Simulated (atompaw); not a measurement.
# A PAW (atompaw) potential for tantalum, from input to tests

Do these settings give a usable potential? It is generated, then checked for scattering, ghosts and hardness.

Program: atompaw 4.2.0.5. Reference atom: LDA (PW92), scalar-relativistic, spherical and spin-unpolarised. All values are calculated.

**1. Settings**

Typed settings, in words:

| Item | Value |
| --- | --- |
| element | tantalum (Ta, Z = 73) |
| type | PAW |
| frozen core | [Kr] 4d10 4f14 5s2 |
| valence charge | 11 |
| reference configuration | 5p6 5d3 6s2 6p0 |
| partial waves | 6s (bound): rc 3.00 bohr; 6s channel at 0.05 Ry: rc 3.00 bohr; 5p (bound): rc 1.65 bohr; 6p (bound, empty): rc 2.25 bohr; 5d (bound): rc 2.45 bohr; 5d channel at 1.65 Ry: rc 2.45 bohr |
| local potential | bessel scheme, radius 2.90 bohr |
| core correction | smooth core density matched at 2.70 bohr |
| augmentation charge | gaussian compensation charge, radius 2.60 bohr; PAW radius 3.00 bohr; waves and projectors: custom polynom vanderbiltortho |

The nodes and maxima of the atom's own shells, from an earlier all-electron run, set the scale for the radii.

All-electron outer shells of the reference configuration (LDA (PW92), scalar-relativistic, ld1.x):

```tsv
shell	level (eV)	outermost node (bohr)	outermost maximum (bohr)
5s	-73.19	0.54	0.98
5p	-39.56	0.58	1.13
4f	-24.93	–	0.44
6s	-5.61	1.32	2.74
5d	-3.78	0.65	1.58
6p	-1.48	1.59	3.89
```

**2. Generation**

The input, Ta.input:

```
Ta 73
LDA-PW scalarrelativistic loggrid 2001 logderivrange -5 5 251
6 6 5 4 0 0
6 1 0
5 2 3
0 0 0
c
c
c
c
c
v
c
c
c
v
v
c
c
v
c
2
3.00 2.60 2.90 2.70
y
0.05
n
n
y
1.65
n
custom polynom vanderbiltortho gaussian
bessel
3.00
3.00
1.65
2.25
2.45
2.45
PWSCFOUT
UPFDX 0.0125d0 UPFXMIN -7.d0 UPFZMESH 73.d0
END
```

Command:

```
$ atompaw < Ta.input > Ta.log
```

The output, the file Ta (summary file):

```text
 Completed calculations for Ta (AE)

 Exchange-correlation type: LDA, Perdew-Wang correlation

 Radial integration grid is logarithmic 
 r0 =   9.3554737E-05 h =   6.8294958E-03   n =      2001 rmax =   8.0000000E+01

 Scalar relativistic calculation

 AEatom converged in  46 iterations
   nz     =  73.00
   delta  =       7.280507920951E-15

 All Electron Orbital energies:         
  n  l      occupancy      energy
  1  0      2.0000000E+00 -4.9475408E+03
  2  0      2.0000000E+00 -8.5012421E+02
  3  0      2.0000000E+00 -1.9470968E+02
  4  0      2.0000000E+00 -3.9648154E+01
  5  0      2.0000000E+00 -5.3796497E+00
  6  0      2.0000000E+00 -4.1253249E-01
  2  1      6.0000000E+00 -7.4526530E+02
  3  1      6.0000000E+00 -1.6352737E+02
  4  1      6.0000000E+00 -2.9414766E+01
  5  1      6.0000000E+00 -2.9077810E+00
  6  1      0.0000000E+00 -1.0859875E-01
  3  2      1.0000000E+01 -1.2708373E+02
  4  2      1.0000000E+01 -1.6316748E+01
  5  2      3.0000000E+00 -2.7801589E-01
  4  3      1.4000000E+01 -1.8322573E+00

 Total energy
   Total                    :   -31190.68879261693655

 ---
 Completed calculations for Ta (SC)

 Exchange-correlation type: LDA, Perdew-Wang correlation

 Radial integration grid is logarithmic 
 r0 =   9.3554737E-05 h =   6.8294958E-03   n =      2001 rmax =   8.0000000E+01

 Scalar relativistic calculation

 SCatom converged in   4 iterations
   nz     =  73.00
   delta  =       1.050556385628E-15

 Valence Electron Orbital energies:         
  n  l      occupancy      energy
   6  0      2.0000000E+00 -4.1253249E-01
   5  1      6.0000000E+00 -2.9077810E+00
   6  1      0.0000000E+00 -1.0859875E-01
   5  2      3.0000000E+00 -2.7801589E-01

 Total energy
   Total                    :   -31190.68879260616814
   Valence                  :     -672.35386333213262

 PAW parameters: 
       lmax =            2
         rc =    3.0157205243774672     
        irc =         1521
   rc_shape =    2.6127794678357965     
    rc_vloc =    2.9144765273332829     
    rc_core =    2.7035433544898066     
   Vloc: truncated form - Vps(r)=A.sin(qr)/r for r<rc
   Projector type: polynomial pseudization + Vanderbilt ortho.
   Gaussian compensation charge shape with gausstol =   1.0000E-04

 Number of basis functions     6
 No.   n  nodes  l      Energy         Cp coeff         Occ
  1    6    5    0   -0.4125325E+00 -0.1760181E+04  0.2000000E+01
  2  999    6    0    0.5000000E-01 -0.2171001E+03  0.0000000E+00
  3    5    3    1   -0.2907781E+01 -0.1504363E+01  0.6000000E+01
  4    6    4    1   -0.1085988E+00 -0.1372468E+03  0.0000000E+00
  5    5    2    2   -0.2780159E+00 -0.9602375E+01  0.3000000E+01
  6  999    3    2    0.1650000E+01 -0.1090244E+02  0.0000000E+00

 Eigenvalues of overlap operator (in the basis of projectors):
    1        1.47517977E-01
    2        2.95997824E-01
    3        2.05533019E+00
    4        8.62079019E+00
    5        2.05742748E+02
    6        3.54284576E+03

 Orbital leakage outside PAW augmentation regions
   orb  is_core?  %out_of_sphere
   1 0    T           0.00
   2 0    T           0.00
   3 0    T           0.00
   4 0    T           0.00
   5 0    T           0.03
   6 0    F          53.80
   2 1    T           0.00
   3 1    T          -0.00
   4 1    T           0.00
   5 1    F           0.34
   6 1    F          85.20
   3 2    T           0.00
   4 2    T           0.00
   5 2    F          19.54
   4 3    T           0.02

 Summary of PAW energies
   Total valence energy     :   -672.35389523287188
   Smooth energy            :     70.04267036643691
   One center               :   -742.39656559930881
   Smooth kinetic           :     29.42402385146536
   Vloc energy              :     31.21934561032413
   Smooth exch-corr         :    -10.12744799433786
   One-center xc            :   -601.63829041974532

  Detected negative values for pseudo core + nhat
    which may cause trouble 
  Please try reducing rc_core and or adjusting compensation charge shape
```

Run time: 17 s. Hardware: 1 thread of AMD EPYC 9R45, shared host.

Partial waves on a coarse radial grid (AE all-electron, PS pseudo):

| r (bohr) | 5p AE | 5p PS | 5d AE | 5d PS |
| --- | --- | --- | --- | --- |
| 0.115 | 0.2630 | 0.0293 | 0.1985 | 0.0007 |
| 0.231 | 0.0176 | 0.1145 | -0.0457 | 0.0057 |
| 0.346 | -0.4920 | 0.2438 | -0.2787 | 0.0185 |
| 0.462 | -0.4161 | 0.4038 | -0.2705 | 0.0424 |
| 0.577 | -0.0265 | 0.5728 | -0.1197 | 0.0786 |
| 0.692 | 0.3894 | 0.7329 | 0.0719 | 0.1275 |
| 0.808 | 0.7111 | 0.8680 | 0.2538 | 0.1885 |
| 0.923 | 0.9086 | 0.9627 | 0.4027 | 0.2578 |
| 1.038 | 1.0018 | 1.0117 | 0.5166 | 0.3325 |
| 1.154 | 1.0174 | 1.0149 | 0.5988 | 0.4086 |
| 1.269 | 0.9810 | 0.9784 | 0.6530 | 0.4801 |
| 1.385 | 0.9130 | 0.9122 | 0.6858 | 0.5440 |
| 1.500 | 0.8293 | 0.8292 | 0.7014 | 0.5953 |
| 1.615 | 0.7396 | 0.7396 | 0.7043 | 0.6324 |
| 1.731 | 0.6499 | 0.6499 | 0.6977 | 0.6544 |
| 1.846 | 0.5657 | 0.5657 | 0.6842 | 0.6616 |
| 1.962 | 0.4876 | 0.4876 | 0.6658 | 0.6561 |
| 2.077 | 0.4181 | 0.4181 | 0.6442 | 0.6411 |
| 2.192 | 0.3566 | 0.3566 | 0.6205 | 0.6199 |
| 2.308 | 0.3023 | 0.3023 | 0.5952 | 0.5952 |
| 2.423 | 0.2557 | 0.2557 | 0.5696 | 0.5696 |
| 2.538 | 0.2157 | 0.2157 | 0.5438 | 0.5438 |
| 2.654 | 0.1812 | 0.1812 | 0.5179 | 0.5179 |
| 2.769 | 0.1521 | 0.1521 | 0.4927 | 0.4927 |
| 2.885 | 0.1272 | 0.1272 | 0.4679 | 0.4679 |
| 3.000 | 0.1064 | 0.1064 | 0.4440 | 0.4440 |

**3. Does it scatter like the atom?**

Taken from the files of the generation run. The phase is arctan(r·u′/u) with u = r·R, unwrapped, with energies in Ry. A pole is an energy at which the radial function vanishes at the test radius. The pseudo phase is shifted by a multiple of π to meet the all-electron one at the reference energy. Levels narrower than the energy grid can be missing from the poles. The last column is the largest difference on the grid between −1 and +1 Ry.

| channel | radius (bohr) | reference (Ry) | poles AE | poles PS | window around the reference with phases within 0.05 rad (Ry) | largest difference near zero (rad) |
| --- | --- | --- | --- | --- | --- | --- |
| s | 3.02 | -0.41 | 1.13 | 1.13, 3.01 | below 2.4 | 0.001 |
| p | 3.02 | -0.11 | -2.87, 2.43 | -2.87, 2.73 | below 3.4 | 0.016 |
| d | 3.02 | -0.28 | 0.11, 4.73 | 0.12 | the whole range | 0.002 |

Phases (rad) along the scan:

| E (Ry) | p AE | p PS | d AE | d PS |
| --- | --- | --- | --- | --- |
| -5.00 | 1.411 | 1.412 | 1.421 | 1.421 |
| -4.52 | 1.400 | 1.401 | 1.413 | 1.413 |
| -4.04 | 1.386 | 1.387 | 1.403 | 1.403 |
| -3.56 | 1.364 | 1.366 | 1.391 | 1.392 |
| -3.08 | 1.275 | 1.277 | 1.377 | 1.377 |
| -2.60 | -1.751 | -1.750 | 1.357 | 1.358 |
| -2.12 | -1.801 | -1.800 | 1.331 | 1.331 |
| -1.64 | -1.846 | -1.845 | 1.288 | 1.290 |
| -1.16 | -1.911 | -1.909 | 1.206 | 1.208 |
| -0.68 | -2.027 | -2.025 | 0.917 | 0.918 |
| -0.20 | -2.307 | -2.307 | -1.202 | -1.202 |
| 0.28 | -3.229 | -3.222 | -1.649 | -1.649 |
| 0.76 | -4.194 | -4.177 | -1.797 | -1.796 |
| 1.24 | -4.491 | -4.474 | -1.965 | -1.964 |
| 1.72 | -4.615 | -4.596 | -2.360 | -2.360 |
| 2.20 | -4.686 | -4.663 | -3.563 | -3.554 |
| 2.68 | -4.738 | -4.708 | -4.286 | -4.275 |
| 3.16 | -4.784 | -4.743 | -4.501 | -4.490 |
| 3.64 | -4.831 | -4.773 | -4.599 | -4.588 |
| 4.12 | -4.891 | -4.801 | -4.659 | -4.645 |
| 4.60 | -4.986 | -4.830 | -4.702 | -4.685 |

**4. Cutoff and ghost test in a Bessel basis**

This step uses the generator's waves and projectors in a separate script. Basis: spherical Bessel functions vanishing at 20 bohr, q² up to the cutoff; potential fixed at the reference.

All-electron valence levels (Ry): 6s -0.4125, 5p -2.9078, 6p -0.1086, 5d -0.2780. The lowest levels of each channel (Ry) by cutoff; the last column sums, over occupied levels, occupation times the distance from the level at 400 Ry. A positive value at high cutoff is not a bound level.

| cutoff (Ry) | s #1 | p #1 | p #2 | d #1 | f #1 | Σ f·Δε (mRy) |
| --- | --- | --- | --- | --- | --- | --- |
| 8 | -0.4124 | -2.1389 | -0.0960 | -0.2031 | 0.1085 | 4838.1 |
| 12 | -0.4125 | -2.6145 | -0.1076 | -0.2722 | 0.1085 | 1776.9 |
| 21 | -0.4125 | -2.9013 | -0.1085 | -0.2774 | 0.1085 | 40.9 |
| 25 | -0.4125 | -2.9067 | -0.1086 | -0.2778 | 0.1085 | 7.4 |
| 30 | -0.4125 | -2.9068 | -0.1086 | -0.2780 | 0.1085 | 5.8 |
| 45 | -0.4125 | -2.9077 | -0.1086 | -0.2780 | 0.1085 | 0.6 |
| 55 | -0.4125 | -2.9078 | -0.1086 | -0.2780 | 0.1085 | 0.2 |
| 400 | -0.4125 | -2.9078 | -0.1086 | -0.2780 | 0.1085 | 0.0 |

The sum stays within 10 mRy from 25 Ry and within 1 mRy from 45 Ry. The sum leaves out empty levels, which can need more. Ghost test: no level below the all-electron spectrum of its channel (s, p, d, f tested).

**5. Summary of results**

```
                                                quantity                              value
               cutoffs for 10 and 1 mRy, occupied levels                    25 Ry and 45 Ry
                                            bound ghosts                         none found
largest phase difference near zero energy, channels read                          0.016 rad
         lowest eigenvalue of the overlap (Bessel basis)                          0.161 (s)
        share of valence orbitals outside the PAW sphere  6s 54 %, 5p 0 %, 6p 85 %, 5d 20 %
                                                UPF file                        not written
```

**Reading.** It counts as soft on the atom, with 25 Ry needed at the looser tolerance. The slowest occupied level is 5p: taken alone it needs 30 Ry to come within 1 mRy, against 18 Ry for 5d. No bound ghost shows below the valence levels. Near zero energy the phases of the channels with partial waves agree within 0.016 rad. The pseudo core plus compensation charge is negative at some radii, so no UPF file was written. These are tests on the free atom; a crystal test is still owed.
